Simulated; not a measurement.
**BaGd3Se: from a guess to a relaxed structure**

Where does this trial cell of BaGd3Se go when cell and atoms are let free?

Program: an electronic-structure code. Level of theory: DFT PBE, scalar-relativistic, plane waves, PAW. These are calculated values, not measurements.

## 1. The starting structure

Symmetry: Pm-3m, No. 221, cubic system. Conventional cell: a = 4.983 Å, b = 4.983 Å, c = 4.983 Å, α = 90.00°, β = 90.00°, γ = 90.00°. Around Ba (site symmetry m-3m) lie 12 Gd at 3.52 Å. Gd (site symmetry 4/mmm) has 2 Se at 2.49 Å as nearest neighbours. Se (site symmetry m-3m) is surrounded by 6 Gd at 2.49 Å.

As a file:

```xyz
5
Lattice="4.9831 0.0000 0.0000 0.0000 4.9831 0.0000 0.0000 0.0000 4.9831" Properties=species:S:1:pos:R:3 pbc="T T T"
Ba    0.0000    0.0000    0.0000
Gd    0.0000    2.4916    2.4916
Gd    2.4916    0.0000    2.4916
Gd    2.4916    2.4916    0.0000
Se    2.4916    2.4916    2.4916
```

Recipe of the guess: species swapped into a database cell of CsHgF3 (Pm-3m, No. 221), with Ba on the Cs sites, Se on the Hg sites and Gd on the F sites. The dimensions are guesses.

## 2. A first look at the guess

Contents of input.yaml:

```yaml
crystal:
  lattice:
    - [4.98310017, 0.0, 0.0]
    - [0.0, 4.98310017, 0.0]
    - [0.0, 0.0, 4.98310017]
  atoms:
    - { symbol: Ba, position: [0.0, 0.0, 0.0] }
    - { symbol: Gd, position: [0.0, 0.5, 0.5], spin: -7.0 }
    - { symbol: Gd, position: [0.5, 0.0, 0.5], spin: 7.0 }
    - { symbol: Gd, position: [0.5, 0.5, 0.0], spin: -7.0 }
    - { symbol: Se, position: [0.5, 0.5, 0.5] }
basis:
  ecutwfc: 420
kpoints:
  mp_grid: { grid: [4, 4, 4] }
hamiltonian:
  xc: pbe
scf:
  occupations: { method: gaussian, width: 0.1 }
  lower_state_search: "off"
output:
  forces: true
  stress: true
  eigenvalues: true
  populations: true
magnetization:
  spin_polarized: true
```

Started as:

```bash
$ dft run input.yaml --threads 1 --pin off --max-ram 2048MiB --backend cpu --events-out ev --progress --plain --runs-dir out
```

What it wrote, cut to the lines that bear on the results:

```text
[...]
SCF converged after 18 iterations
Magnetization: -7.4291 μB (36.2854 up, 43.7146 down)
Absolute magnetization: 21.7307 μB (∫|ρ↑−ρ↓|, with the PAW one-centre terms)
Spin contamination: 7.1773 ħ² per cell (⟨S²⟩ above its minimum at these occupations)
Per-site moments (μB) at R_I (Å): [(-0.03557553882568767, 1.4534783676347707), (-6.873913999280346, 1.0277644100625), (6.842976627928793, 1.0277644100625), (-6.873913999280349, 1.0277644100625), (0.0005473848845534755, 1.0277644100625)]
Free energy (F): -39413.655976 eV
[...]
E sigma→0 (E₀):  -39413.638833 eV
Entropy (-TS):   -0.034286 eV (-6.857 meV/atom)
Fermi energy:    15.353250 eV
[...]
--- Forces (eV/Å), atoms counted from 1 ---
  atom   1  Ba    -0.00000000     0.00000000     0.00000000
  atom   2  Gd     0.00000000     0.00000000    -0.00000000
  atom   3  Gd    -0.00000000     0.00000000    -0.00000000
  atom   4  Gd     0.00000000     0.00000000     0.00000000
  atom   5  Se     0.00000000     0.00000000     0.00000000
[...]
--- Stress (GPa, compression-positive) ---
       29.271047       0.000000       0.000000
        0.000000      29.555414       0.000000
        0.000000       0.000000      29.271047
  P = ⅓ Tr σ = 29.3658 GPa (293.658 kbar)
--- Band table (eV; the first three rows and the last of 36) ---
[...]
--- Löwdin populations: 5 sites ---
  site symbol       q [e]    m [muB]
     0     Ba      8.3043    -0.0457
     1     Gd     18.4633    -7.2977
     2     Gd     18.4544     7.2382
     3     Gd     18.4633    -7.2977
     4     Se     15.5582    -0.0020
  spilling = 0.009456 (of n_electrons = 80.000000)
```

It took 50 s on 1 thread of Arm Neoverse V1, shared host; peak memory 0.57 GiB.

Site by site:

```csv
atom,moment in the atom's sphere (μB),Löwdin electrons
Ba1,-0.04,8.30
Gd2,-6.87,18.46
Gd3,6.84,18.45
Gd4,-6.87,18.46
Se5,0.00,15.56
```

The Löwdin counts miss 0.76 of the 80 electrons, which the atomic orbitals do not span, so they are no charges.

The probe gives pressure 29.4 GPa, largest force 0.00 eV/Å, gap on this mesh none (metal). A cheap, loose relaxation comes first.

## 3. Rough relaxation on the coarse mesh

Changes to input.yaml since step 2:

```diff
@@ -27 +27,6 @@
   spin_polarized: true
+relax:
+  adjacent_minimum: "off"
+  f_tol: 0.04
+  max_steps: 70
+  cell: { stress_tol: 0.4 }
```

Started as:

```bash
$ dft run input.yaml --threads 1 --pin off --max-ram 2048MiB --backend cpu --events-out ev --progress --plain --runs-dir out
```

What it wrote:

```text
Warning: RAYON_NUM_THREADS=1 ignored (pool sized by the plan → 1); use --threads N
Gd: projections on atomic orbitals take those of the free atom [Kr 4d10] 4f7 5s2 5p6 5d1 6s2, of charge +0.00 (hamiltonian.pseudopotentials.projection_atoms); the dataset's partial waves leave at most 2.5e-4 of an orbital's norm unspanned inside its sphere
Engine: dft, aarch64-unknown-linux-gnu
Pseudopotentials: kind: paw
Pseudopotential: Ba, paw, valence charge 10, recommended cutoff 420 eV (normal), Ba.paw
Pseudopotential: Gd, paw, valence charge 18, recommended cutoff 420 eV (normal), Gd.paw
Pseudopotential: Se, paw, valence charge 16, recommended cutoff 420 eV (normal), Se.paw
Functional definition: PBE
  parameter kappa = 0.804
  parameter beta = 0.06672455060314922
  exchange = pbe_x(kappa = kappa, mu = beta*pi^2/3)
  correlation = pbe_c(beta = beta)
Crystal: 5 atoms, lattice volume = 123.737 Å³
Basis set: ecut = 420 eV, 2469 PW (Γ), exchange–correlation on 72×72×72 points (8 copies of the dense FFT grid, shifted against one another)
Bands: 61, of which v1, the nominal top of the filled ones, is band 40 counted from 1 (39 counted from 0)
Symmetry: 16 space group operations
Space group: P4/mmm (ITA 123), of the structure as read, at distance tolerance 5.0e-5 Å
Magnetic group: BNS 123.339 (UNI 999), of the structure as read, at distance tolerance 5.0e-5 Å
k-points: 18 of 64
Non-local potential: Ba, projectors of the file, l = 0: 3, l = 1: 2, l = 2: 2, l = 3: 2
Non-local potential: Gd, projectors of the file, l = 0: 3, l = 1: 2, l = 2: 2, l = 3: 3
Non-local potential: Se, projectors of the file, l = 0: 2, l = 1: 2, l = 2: 3, l = 3: 1
PAW form: soft (Blöchl's): semilocal exchange-correlation on the pseudo side does not see the compensation charge
PAW one-centre angular grid: Ba, 194 points (default); XC on 64 Gauss nodes
PAW one-centre angular grid: Gd, 590 points (default); XC on 64 Gauss nodes
PAW one-centre angular grid: Se, 590 points (default); XC on 64 Gauss nodes
Initial density: superposition of atomic densities (chi_scale 0.1, normalization cell, long waves kept (reshape's long-wave potential 0.00 eV rms))
Starting moments: Σ|m| = 21 μB on 3 of 5 sites
Initial wavefunctions: pseudopotential atomic-orbital guess
Functional: x = pbe(κ = 0.804, μ = 0.2195149727645171), c = pbe(β = 0.06672455060314922)
SCF iter   1: F=—  HF=-39409.107166 eV  |F-HF|=—  |Δ(HF+E_count)|=         —  Δρ=2.35e-1 (↑2.35e-1 ↓2.22e-1)  dr2=1.21e1  dr2_m=5.81e1  M=-7.880 μB ∫|m|=22.435 μB  β_m=1.00  ethr=3.10e-3  ⟨swp⟩=9.7  Hψ=10662  notcnv=0  defer=3
preconditioner: auto → Kerker (q_TF=auto, 2.537 Å⁻¹)  [metal: Δε(μ)=0.002 eV  Ē_g=10.682 eV  σ=0.100 eV  W_gap=0.01  n_scr=32 (ndim 8)  ℏωp=26.3 eV  f_vac=0.000  D(μ)=8.03/eV (n_scr^D=80)]
spin=Collinear: Kerker preconditioning applied to the charge; magnetization (m = ρ↑ − ρ↓) channel mixes plain (no charge-response kernel on spin).
SCF iter   2: F=—  HF=-39397.001078 eV  |F-HF|=—  |Δ(HF+E_count)|=    1.21e1  Δρ=2.35e-2 (↑2.27e-2 ↓2.35e-2)  dr2=5.83e0  dr2_m=1.46e-1  M=-7.345 μB ∫|m|=21.508 μB  β_m=0.30  ethr=3.10e-3  ⟨swp⟩=3.0  Hψ=4730  notcnv=0  defer=297
SCF iter   3: F=—  HF=-39405.772080 eV  |F-HF|=—  |Δ(HF+E_count)|=    8.77e0  Δρ=2.92e-2 (↑2.92e-2 ↓2.04e-2)  dr2=3.14e0  dr2_m=2.63e-1  M=-7.709 μB ∫|m|=22.113 μB  β_m=1.00  ethr=3.10e-3  ⟨swp⟩=3.6  Hψ=4915  notcnv=0  defer=234
SCF iter   4: F=—  HF=-39408.871762 eV  |F-HF|=—  |Δ(HF+E_count)|=    3.10e0  Δρ=1.09e-2 (↑1.09e-2 ↓9.86e-3)  dr2=6.58e-1  dr2_m=2.34e-3  M=-7.619 μB ∫|m|=21.920 μB  β_m=0.30  ethr=3.10e-3  ⟨swp⟩=2.6  Hψ=3715  notcnv=0  defer=376
SCF iter   5: F=—  HF=-39411.314337 eV  |F-HF|=—  |Δ(HF+E_count)|=    2.44e0  Δρ=6.72e-3 (↑6.72e-3 ↓3.75e-3)  dr2=7.51e-2  dr2_m=8.43e-3  M=-7.413 μB ∫|m|=21.662 μB  β_m=0.30  ethr=8.23e-4  ⟨swp⟩=3.5  Hψ=4606  notcnv=0  defer=367
SCF iter   6: F=—  HF=-39412.524796 eV  |F-HF|=—  |Δ(HF+E_count)|=    1.21e0  Δρ=3.68e-3 (↑2.49e-3 ↓3.68e-3)  dr2=1.74e-2  dr2_m=4.95e-3  M=-7.491 μB ∫|m|=21.721 μB  β_m=1.00  ethr=9.39e-5  ⟨swp⟩=2.9  Hψ=4514  notcnv=0  defer=315
SCF iter   7: F=—  HF=-39413.113150 eV  |F-HF|=—  |Δ(HF+E_count)|=   5.88e-1  Δρ=2.43e-3 (↑2.43e-3 ↓2.43e-3)  dr2=3.44e-3  dr2_m=5.16e-3  M=-7.447 μB ∫|m|=21.703 μB  β_m=1.00  ethr=2.18e-5  ⟨swp⟩=2.9  Hψ=3821  notcnv=0  defer=315
SCF iter   8: F=—  HF=-39413.362517 eV  |F-HF|=—  |Δ(HF+E_count)|=   2.49e-1  Δρ=1.39e-3 (↑1.39e-3 ↓9.71e-4)  dr2=3.86e-3  dr2_m=7.12e-4  M=-7.442 μB ∫|m|=21.723 μB  β_m=1.00  ethr=4.29e-6  ⟨swp⟩=3.0  Hψ=5151  notcnv=0  defer=316
SCF iter   9: F=—  HF=-39413.501706 eV  |F-HF|=—  |Δ(HF+E_count)|=   1.39e-1  Δρ=4.71e-4 (↑4.32e-4 ↓4.71e-4)  dr2=1.12e-3  dr2_m=1.55e-5  M=-7.433 μB ∫|m|=21.717 μB  β_m=1.00  ethr=4.29e-6  ⟨swp⟩=2.1  Hψ=3562  notcnv=0  defer=317
SCF iter  10: F=—  HF=-39413.577658 eV  |F-HF|=—  |Δ(HF+E_count)|=   7.60e-2  Δρ=1.93e-4 (↑1.69e-4 ↓1.93e-4)  dr2=6.64e-5  dr2_m=9.29e-6  M=-7.425 μB ∫|m|=21.714 μB  β_m=0.30  ethr=1.39e-6  ⟨swp⟩=2.9  Hψ=3496  notcnv=0  defer=316
Mixer restart at iter 10: flushing history
spin-set hold released at iteration 10 (site moments contracting): the magnetisation degrees of freedom join the quasi-Newton model from the next iteration; the mixer history was flushed
SCF iter  11: F=—  HF=-39413.616371 eV  |F-HF|=—  |Δ(HF+E_count)|=   3.87e-2  Δρ=2.80e-4 (↑2.80e-4 ↓2.65e-4)  dr2=2.13e-4  dr2_m=2.09e-5  M=-7.427 μB ∫|m|=21.721 μB  β_m=0.65  ethr=8.31e-8  ⟨swp⟩=3.0  Hψ=4334  notcnv=0  defer=316
SCF iter  12: F=—  HF=-39413.656120 eV  |F-HF|=—  |Δ(HF+E_count)|=   3.97e-2  Δρ=1.53e-4 (↑1.24e-4 ↓1.53e-4)  dr2=7.50e-5  dr2_m=6.59e-6  M=-7.428 μB ∫|m|=21.731 μB  β_m=0.72  ethr=8.31e-8  ⟨swp⟩=3.1  Hψ=4980  notcnv=0  defer=318
SCF iter  13: F=—  HF=-39413.656127 eV  |F-HF|=—  |Δ(HF+E_count)|=   7.26e-6  Δρ=3.91e-4 (↑3.91e-4 ↓2.43e-4)  dr2=5.11e-4  dr2_m=9.66e-6  M=-7.435 μB ∫|m|=21.737 μB  β_m=0.58  ethr=8.31e-8  ⟨swp⟩=2.8  Hψ=4131  notcnv=0  defer=324
SCF iter  14: F=—  HF=-39413.655990 eV  |F-HF|=—  |Δ(HF+E_count)|=   1.37e-4  Δρ=5.23e-5 (↑5.23e-5 ↓4.30e-5)  dr2=1.13e-5  dr2_m=7.57e-7  M=-7.430 μB ∫|m|=21.732 μB  β_m=0.64  ethr=8.31e-8  ⟨swp⟩=2.4  Hψ=3225  notcnv=0  defer=325
SCF iter  15: F=—  HF=-39413.655975 eV  |F-HF|=—  |Δ(HF+E_count)|=   1.53e-5  Δρ=5.31e-5 (↑2.48e-5 ↓5.31e-5)  dr2=4.85e-6  dr2_m=7.60e-7  M=-7.430 μB ∫|m|=21.732 μB  β_m=0.63  ethr=1.42e-8  ⟨swp⟩=2.0  Hψ=3190  notcnv=0  defer=325
SCF iter  16: F=—  HF=-39413.655975 eV  |F-HF|=—  |Δ(HF+E_count)|=   3.22e-7  Δρ=2.37e-5 (↑2.37e-5 ↓1.19e-5)  dr2=1.04e-6  dr2_m=2.24e-7  M=-7.430 μB ∫|m|=21.732 μB  β_m=0.70  ethr=6.06e-9  ⟨swp⟩=2.0  Hψ=2939  notcnv=0  defer=329
SCF iter  17: F=—  HF=-39413.655976 eV  |F-HF|=—  |Δ(HF+E_count)|=   7.04e-7  Δρ=1.05e-5 (↑1.05e-5 ↓7.07e-6)  dr2=1.79e-7  dr2_m=3.77e-8  M=-7.429 μB ∫|m|=21.731 μB  β_m=0.64  ethr=1.29e-9  ⟨swp⟩=2.0  Hψ=3313  notcnv=0  defer=329
iter 18 did not close the SCF: its close was put off until two iterations running show no level that it waits for move by more than its bar (scf_convergence_deferred on its scf_iter line)
SCF iter  18: F=-39413.655976 eV  HF=-39413.655976 eV  |F-HF|=2.02e-9  |Δ(HF+E_count)|=   7.23e-9  Δρ=2.74e-6 (↑2.74e-6 ↓2.00e-6)  dr2=1.31e-8  dr2_m=2.37e-9  M=-7.429 μB ∫|m|=21.731 μB  β_m=0.81  ethr=1.25e-10  ⟨swp⟩=15.6  Hψ=13790  notcnv=0
iter 19 did not close the SCF: its close was put off until two iterations running show no level that it waits for move by more than its bar (scf_convergence_deferred on its scf_iter line)
SCF iter  19: F=-39413.655976 eV  HF=-39413.655976 eV  |F-HF|=6.55e-10  |Δ(HF+E_count)|=   1.06e-8  Δρ=7.92e-7 (↑7.91e-7 ↓7.92e-7)  dr2=1.54e-9  dr2_m=3.70e-10  M=-7.429 μB ∫|m|=21.731 μB  β_m=0.90  ethr=1.64e-11  ⟨swp⟩=2.8  Hψ=6178  notcnv=0
SCF iter  20: F=-39413.655976 eV  HF=-39413.655976 eV  |F-HF|=1.46e-10  |Δ(HF+E_count)|=   2.20e-9  Δρ=3.21e-7 (↑2.97e-7 ↓3.21e-7)  dr2=8.61e-11  dr2_m=8.59e-11  M=-7.429 μB ∫|m|=21.731 μB  ethr=1.93e-12  ⟨swp⟩=2.4  Hψ=5740  notcnv=0
SCF 1 converged in 20 iterations: F = -39413.655976 eV  dr2 = 8.61e-11
relax step   1: F+E_penalty+E_count = -39413.65597581 eV  Δ(F+E_penalty+E_count) = +0.000e0 eV  max|allowed force component| = 4.291e-29 eV/Å  Δτ_max = 0.0000 Å  P = +29.366 GPa  Ω = 123.737 Å³  (20 SCF iters, dr2 threshold 1.00e-7 eV, accepted)
[... from here on, the SCF cycles and remarks between the steps are left out ...]
relax step   2: F+E_penalty+E_count = -39416.12442841 eV  Δ(F+E_penalty+E_count) = -2.468e0 eV  max|allowed force component| = 7.187e-29 eV/Å  Δτ_max = 0.0000 Å  P = +14.172 GPa  Ω = 142.596 Å³  energy of the carried Pulay correction = -3.642e-3 eV  (13 SCF iters, dr2 threshold 5.00e-7 eV, accepted)
relax step   3: F+E_penalty+E_count = -39417.25980002 eV  Δ(F+E_penalty+E_count) = -1.135e0 eV  max|allowed force component| = 2.177e-29 eV/Å  Δτ_max = 0.0000 Å  P = +4.453 GPa  Ω = 163.066 Å³  energy of the carried Pulay correction = -7.058e-3 eV  (12 SCF iters, dr2 threshold 5.00e-7 eV, accepted)
relax step   4: F+E_penalty+E_count = -39417.43586672 eV  Δ(F+E_penalty+E_count) = -1.761e-1 eV  max|allowed force component| = 1.765e-29 eV/Å  Δτ_max = 0.0000 Å  P = +0.650 GPa  Ω = 174.523 Å³  energy of the carried Pulay correction = -8.769e-3 eV  (14 SCF iters, dr2 threshold 5.00e-7 eV, accepted)
relax step   5: F+E_penalty+E_count = -39417.44001282 eV  Δ(F+E_penalty+E_count) = -4.146e-3 eV  max|allowed force component| = 6.390e-30 eV/Å  Δτ_max = 0.0000 Å  P = +0.019 GPa  Ω = 176.646 Å³  energy of the carried Pulay correction = -9.072e-3 eV  (8 SCF iters, dr2 threshold 5.00e-7 eV, accepted)
relax step   6: F+E_penalty+E_count = -39417.56308339 eV  Δ(F+E_penalty+E_count) = -1.231e-1 eV  max|allowed force component| = 1.538e-29 eV/Å  Δτ_max = 0.0000 Å  P = +1.375 GPa  Ω = 176.646 Å³  stress off target by 1.38e0 GPa  SCF on the basis re-selected at this cell (its energy is not comparable with the rows above)  (10 SCF iters)
relax step   7: F+E_penalty+E_count = -39417.58875993 eV  Δ(F+E_penalty+E_count) = -2.568e-2 eV  max|allowed force component| = 2.204e-29 eV/Å  Δτ_max = 0.0000 Å  P = +0.436 GPa  Ω = 181.364 Å³  energy of the carried Pulay correction = -6.683e-4 eV  (13 SCF iters, dr2 threshold 5.00e-7 eV, accepted)
relax step   8: F+E_penalty+E_count = -39417.59162209 eV  Δ(F+E_penalty+E_count) = -2.862e-3 eV  max|allowed force component| = 5.088e-30 eV/Å  Δτ_max = 0.0000 Å  P = +0.011 GPa  Ω = 183.736 Å³  energy of the carried Pulay correction = -1.081e-3 eV  (11 SCF iters, dr2 threshold 4.77e-7 eV, accepted)
relax step   9: F+E_penalty+E_count = -39417.59251489 eV  Δ(F+E_penalty+E_count) = -8.928e-4 eV  max|allowed force component| = 8.520e-30 eV/Å  Δτ_max = 0.0000 Å  P = +0.005 GPa  Ω = 183.736 Å³  stress off target by 5.63e-3 GPa  SCF on the basis re-selected at this cell (its energy is not comparable with the rows above)  (7 SCF iters)
basis re-selected at this cell: Δ(F+E_penalty+E_count) = -8.928e-4 eV, ΔP = -0.006 GPa vs the last step (what re-selecting the basis moved, of the pressure what is left beyond the Pulay correction that the steps carried, after the strain that the cell walked since its last selection, with what the two solves' SCF thresholds leave and, on support functions, any second-order correction that the steps lacked; it is no measure of the basis error at this ecutwfc). This SCF's stress stands 5.63e-3 GPa from its target on what of the cell is left free (relax.cell.stress_tol is 4.00e-1 GPa) and its largest allowed force component is 8.52e-30 eV/Å (relax.f_tol is 4.00e-2 eV/Å): within both
SCF converged after 7 iterations
Magnetization: -8.1514 μB (35.9243 up, 44.0757 down)
Absolute magnetization: 22.3337 μB (∫|ρ↑−ρ↓|, with the PAW one-centre terms)
Spin contamination: 7.1163 ħ² per cell (⟨S²⟩ above its minimum at these occupations)
Per-site moments (μB) at R_I (Å): [(-0.08238989150112554, 1.6579763307645632), (-7.039307680989321, 1.172869817389901), (6.918169363841311, 1.1718625793288668), (-7.039307680989325, 1.172869817389901), (-0.00660510670313873, 1.1718625793288668)]
Free energy (F): -39417.592515 eV
Harris-Foulkes:  -39417.592515 eV  (|F-HF|=4.15e-10)
Internal energy: -39417.537350 eV  (E = F + TS)
E sigma→0 (E₀):  -39417.564933 eV
Entropy (-TS):   -0.055164 eV (-11.033 meV/atom)
Fermi energy:    9.861282 eV
--- Per-component energies (eV) ---
  E_band       = -644.791319
  E_kinetic    = 1488.514739
  E_local      = -11149.082355  (includes V_loc(G=0)·N_el)
  E_nonlocal   = 341.100588
  E_hartree    = 4898.275555
  E_xc         = -967.560701
  E_vxc        = -986.928029  (∫ρ·V_xc dr)
  E_paw        = -26491.005061  (= ΣΔE_a)
  E_vpaw       = -134.945470  (= ΣTr[D̂ρ^β])
  E_aug_tail   = -0.000573  (compensation charges beyond the density's cutoff)
  E_ewald      = -7537.779543
  E_smearing   = -0.055164  (= −TS)
  E_closure    = -0.000000  (closes the sum)
  Σ components = -39417.592515   (vs F -39417.592515, Δ=0.00e0)
--- Forces (eV/Å), atoms counted from 1 ---
  atom   1  Ba    -0.00000000     0.00000000    -0.00000000
  atom   2  Gd    -0.00000000     0.00000000     0.00000000
  atom   3  Gd    -0.00000000    -0.00000000     0.00000000
  atom   4  Gd    -0.00000000    -0.00000000    -0.00000000
  atom   5  Se     0.00000000    -0.00000000     0.00000000
  max |Σ_I F_I| component: 2.05e-29 eV/Å
--- Stress (GPa, compression-positive) ---
        0.004468       0.000000       0.000000
        0.000000       0.005628       0.000000
        0.000000       0.000000       0.004468
  P = ⅓ Tr σ = 0.0049 GPa (0.049 kbar)
--- Band table (eV; the first three rows and the last of 36) ---
  k-point 0 ↑: bands = ["-38.5689", "-38.5613", "-38.5536", "-38.5489", "-38.5489", "-35.5267", "-32.4361", "-32.4217", "-18.0204", "-13.0145", "-12.9881", "-12.9881", "-10.7939", "-10.7939", "-10.6985", "-10.6654", "-10.6226", "-10.6226", "-4.3516", "-3.2689", "-3.2689", "-3.2554", "5.0536", "5.0668", "5.0668", "5.1350", "5.1473", "5.1473", "5.1672", "6.5632", "6.5866", "6.5866", "6.9595", "8.6841", "8.8498", "9.2155", "9.2155", "9.3501", "10.1843", "10.1852", "10.1959", "10.1959", "10.2332", "10.2666", "10.2666", "10.2858", "10.3059", "10.3059", "10.3126", "10.3945", "10.4074", "10.4074", "11.5113", "11.7263", "11.7263", "12.0656", "12.5740", "13.5944", "13.5944", "13.6676", "14.0973"]
[... 3 lines left out ...]
--- Relaxed structure (7 steps of the walk, 7 accepted, 2 SCFs on fresh bases) ---
  F+E_penalty+E_count = -39417.59251489 eV   max|allowed force component| = 8.520e-30 eV/Å   (the final SCF, on the basis selected at the relaxed cell)
  cell:  # Å, volume = 183.7361 Å³
    - [5.686641538860126, 0.0, -1.2518544638517033e-33]
    - [0.0, 5.6817579603823845, 0.0]
    - [-1.2518544638517033e-33, 0.0, 5.686641538860126]
  atoms:
    - { symbol: Ba, position: [-3.144024437252973e-36, 0.0, -2.8496259905474135e-37] }
    - { symbol: Gd, position: [3.744144347845089e-36, 0.5, 0.5] }
    - { symbol: Gd, position: [0.5, 0.0, 0.5] }
    - { symbol: Gd, position: [0.5, 0.5, -2.141937416735794e-37] }
    - { symbol: Se, position: [0.5, 0.5, 0.5] }
--- Löwdin populations: 5 sites ---
  site symbol       q [e]    m [muB]
     0     Ba      8.7475    -0.0236
     1     Gd     18.1432    -7.5943
     2     Gd     18.1365     7.1772
     3     Gd     18.1432    -7.5943
     4     Se     16.1111     0.0099
  spilling = 0.008981 (of n_electrons = 80.000000)
```

Run time: 6 min. Hardware: 1 thread of Arm Neoverse V1, shared host; peak memory 0.69 GiB.

Relaxation path:

```
step  E - E(step 1) (eV/cell)  largest force component (eV/Å)  pressure (GPa)  volume (Å³)
   1                   0.0000                          0.0000           29.37       123.74
   2                  -2.4685                          0.0000           14.17       142.60
   3                  -3.6038                          0.0000            4.45       163.07
   4                  -3.7799                          0.0000            0.65       174.52
   5                  -3.7840                          0.0000            0.02       176.65
   6                  -3.9071                          0.0000            1.37       176.65
   7                  -3.9328                          0.0000            0.44       181.36
   8                  -3.9356                          0.0000            0.01       183.74
   9                  -3.9365                          0.0000            0.00       183.74
```

Step 1 is the start. Steps 6, 9 each repeat the geometry before them on a plane-wave basis chosen anew, so the energy can jump there without any move.

|  | before | after | change |
| --- | --- | --- | --- |
| a (Å) | 4.983 | 5.687 | +14.1 % |
| b (Å) | 4.983 | 5.682 | +14.0 % |
| c (Å) | 4.983 | 5.687 | +14.1 % |
| volume (Å³/atom) | 24.75 | 36.75 | +48.5 % |
| shortest distance (Å) | 2.492 | 2.841 | +14.0 % |
| space group (0.01 Å) | Pm-3m | Pm-3m | same |

Per atom:

```
atom  moment in the atom's sphere (μB)  Löwdin electrons
 Ba1                             -0.08              8.75
 Gd2                             -7.04             18.14
 Gd3                              6.92             18.14
 Gd4                             -7.04             18.14
 Se5                             -0.01             16.11
```

The Löwdin counts miss 0.72 of the 80 electrons, which the atomic orbitals do not span, so they are no charges.

[end of part 1 of 2]
